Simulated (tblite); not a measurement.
# CH3NOSi (SMILES [H]/N=C1/O[SiH2]1) at GFN1-xTB

What is the vertical singlet–triplet gap of CH3NOSi at GFN1-xTB? 

The results are computed with tblite 0.8.0.

30 further runs of the same task are left out: 30 set aside as unsound or not needed.

## Step 1: The molecule

The species is CH3NOSi (7 atoms), meant as a singlet with charge 0. SMILES: `[H]/N=C1/O[SiH2]1`. Geometry: relaxed at GFN2-xTB.

Bond lengths: N1–C2 1.240 Å, C2–O3 1.339 Å, C2–Si4 1.844 Å, O3–Si4 1.736 Å, N1–H5 1.014 Å, Si4–H6 1.445 Å, Si4–H7 1.446 Å. Some angles: N1–C2–O3 131.6°, N1–C2–Si4 164.6°, O3–C2–Si4 63.8°, C2–O3–Si4 72.4°, C2–Si4–O3 43.8°, C2–N1–H5 116.6°, C2–Si4–H6 118.6°, C2–Si4–H7 118.6°, O3–Si4–H6 108.9°, O3–Si4–H7 108.9°.

## Step 2: Energy and forces at GFN1-xTB

script.py

```python
"""GFN1-xTB energy and gradient"""
import json
import numpy as np
from tblite.interface import Calculator

symbols = ["N", "C", "O", "Si", "H", "H", "H"]
numbers = np.array([7, 6, 8, 14, 1, 1, 1])
positions = np.array([  # bohr
    [-2.025144, -2.903734, -0.778057],
    [-0.561173, -1.202622, -0.103198],
    [1.422359, -1.217985, 1.468128],
    [1.078712, 1.840461, 0.331874],
    [-3.405759, -2.407435, -2.009988],
    [0.294627, 3.464775, 2.382302],
    [3.196415, 2.426541, -1.291042],
])

tb = Calculator("GFN1-xTB", numbers, positions, charge=0, uhf=0)
tb.set("verbosity", 0)
tb.set("accuracy", 0.1)
tb.add("spin-polarization", 1.0)
res = tb.singlepoint()

print(f"total energy: {res.get('energy') * 627.5095:.8f} kcal/mol")
eps = np.atleast_2d(res.get("orbital-energies")) * 27.211386
occ = np.atleast_2d(res.get("orbital-occupations"))
filled = occ.sum(axis=0) if eps.shape[0] == 1 else occ[0]
homo = np.nonzero(filled > 0.5)[0].max()
print(f"HOMO {eps[0, homo]:.4f} eV")
if homo + 1 < eps.shape[1]:
    print(f"LUMO {eps[0, homo + 1]:.4f} eV, gap {eps[0, homo + 1] - eps[0, homo]:.4f} eV")
mu = res.get("dipole") * 2.541746
print(f"|mu|: {np.linalg.norm(mu):.4f} D, components " + " ".join(f"{c:.4f}" for c in mu))
q = res.get("charges")
g = res.get("gradient")
print("atom     charge      dE/dx        dE/dy        dE/dz   (Eh/bohr)")
for i, s in enumerate(symbols):
    print(f"{s:<2}{i + 1:<3} {q[i]:9.4f} {g[i, 0]:12.7f} {g[i, 1]:12.7f} {g[i, 2]:12.7f}")
print(f"gradient norm {np.linalg.norm(g):.6f} Eh/bohr")
out = {k: np.asarray(res.get(k)).tolist() for k in ("energy", "gradient", "charges", "dipole", "orbital-energies", "orbital-occupations")}
out.update(symbols=symbols, positions=(positions * 0.529177210903).tolist())
json.dump(out, open("results.json", "w"))
```

On the command line:

```sh
$ python script.py
```

Output:

```text
total energy: -8443.67818472 kcal/mol
HOMO -10.4650 eV
LUMO -7.0549 eV, gap 3.4100 eV
|mu|: 5.0330 D, components -0.3872 4.7405 -1.6460
atom     charge      dE/dx        dE/dy        dE/dz   (Eh/bohr)
N 1     -0.4395    0.0038812    0.0222924   -0.0032163
C 2      0.3602    0.0253991   -0.0353952    0.0300757
O 3     -0.4154   -0.0336401   -0.0030703   -0.0257197
Si4      0.3549    0.0074578    0.0221137   -0.0001845
H 5      0.1992    0.0008390   -0.0029743    0.0014861
H 6     -0.0296   -0.0040143   -0.0007893    0.0013417
H 7     -0.0297    0.0000774   -0.0021771   -0.0037829
gradient norm 0.075640 Eh/bohr
```

Run time: 0.23 s. Hardware: 1 thread of Intel Xeon at 2.70GHz, shared host.

## Step 3: The triplet, same level

xtb_job.py

```python
import json
import numpy as np
from tblite.interface import Calculator

symbols = ["N", "C", "O", "Si", "H", "H", "H"]
numbers = np.array([7, 6, 8, 14, 1, 1, 1])
positions = np.array([
    [-1.071660, -1.536590, -0.411730],
    [-0.296960, -0.636400, -0.054610],
    [0.752680, -0.644530, 0.776900],
    [0.570830, 0.973930, 0.175620],
    [-1.802250, -1.273960, -1.063640],
    [0.155910, 1.833480, 1.260660],
    [1.691470, 1.284070, -0.683190],
]) / 0.52917721  # angstrom to bohr

calc = Calculator("GFN1-xTB", numbers, positions, charge=0, uhf=2)
calc.set("verbosity", 0)
calc.set("accuracy", 0.1)
calc.add("spin-polarization", 1.0)
res = calc.singlepoint()

print(f"Total energy: {res.get('energy') * 627.5095:.8f} kcal/mol")
eps = np.atleast_2d(res.get("orbital-energies")) * 27.211386
occ = np.atleast_2d(res.get("orbital-occupations"))
filled = occ.sum(axis=0) if eps.shape[0] == 1 else occ[0]
homo = np.nonzero(filled > 0.5)[0].max()
print(f"HOMO {eps[0, homo]:.4f} eV")
if homo + 1 < eps.shape[1]:
    print(f"LUMO {eps[0, homo + 1]:.4f} eV, gap {eps[0, homo + 1] - eps[0, homo]:.4f} eV")
mu = res.get("dipole") * 2.541746
print(f"|mu|: {np.linalg.norm(mu):.4f} D, components " + " ".join(f"{c:.4f}" for c in mu))
q = res.get("charges")
g = res.get("gradient")
print("atom     charge      dE/dx        dE/dy        dE/dz   (Eh/bohr)")
for i, s in enumerate(symbols):
    print(f"{s:<2}{i + 1:<3} {q[i]:9.4f} {g[i, 0]:12.7f} {g[i, 1]:12.7f} {g[i, 2]:12.7f}")
print(f"gradient norm {np.linalg.norm(g):.6f} Eh/bohr")
out = {k: np.asarray(res.get(k)).tolist() for k in ("energy", "gradient", "charges", "dipole", "orbital-energies", "orbital-occupations")}
out.update(symbols=symbols, positions=(positions * 0.529177210903).tolist())
json.dump(out, open("results.json", "w"))
```

On the command line:

```sh
$ python xtb_job.py
```

Output:

```text
Total energy: -8370.98274477 kcal/mol
HOMO -6.9214 eV
LUMO -6.6771 eV, gap 0.2443 eV
|mu|: 5.4117 D, components -0.6156 5.0260 -1.9096
atom     charge      dE/dx        dE/dy        dE/dz   (Eh/bohr)
N 1     -0.4320    0.0625410    0.0434508    0.0370144
C 2      0.2941   -0.0087534   -0.0632510    0.0111483
O 3     -0.4151   -0.0599554   -0.0252280   -0.0402756
Si4      0.3894    0.0059987    0.0360607   -0.0053281
H 5      0.2147    0.0018603    0.0121866   -0.0019558
H 6     -0.0255   -0.0033183   -0.0007721    0.0027628
H 7     -0.0256    0.0016271   -0.0024472   -0.0033659
gradient norm 0.137055 Eh/bohr
```

Wall time 0.28 s (1 thread of Intel Xeon at 2.70GHz, shared host).

## Step 4: Results

Level: GFN1-xTB.

```
                                        quantity         value
                           singlet: total energy  -13.45586 Eh
                          singlet: dipole moment        5.03 D
                            singlet: HOMO energy     -10.46 eV
                            singlet: LUMO energy      -7.05 eV
                          singlet: HOMO–LUMO gap       3.41 eV
               singlet: largest force on an atom    2.722 eV/Å
                           triplet: total energy  -13.34001 Eh
                          triplet: dipole moment        5.41 D
  triplet: HOMO energy (as the program lists it)      -6.92 eV
  triplet: LUMO energy (as the program lists it)      -6.68 eV
               triplet: largest force on an atom    4.354 eV/Å
vertical energy of the triplet above the singlet      3.152 eV
```

In words: At this shape the triplet lies 3.15 eV (304 kJ/mol) above the singlet. The largest force (singlet) is 2.72 eV/Å: the shape isn't a stationary point for this species at this level. Mulliken charges (triplet) run from -0.43 on N1 to +0.39 on Si4.
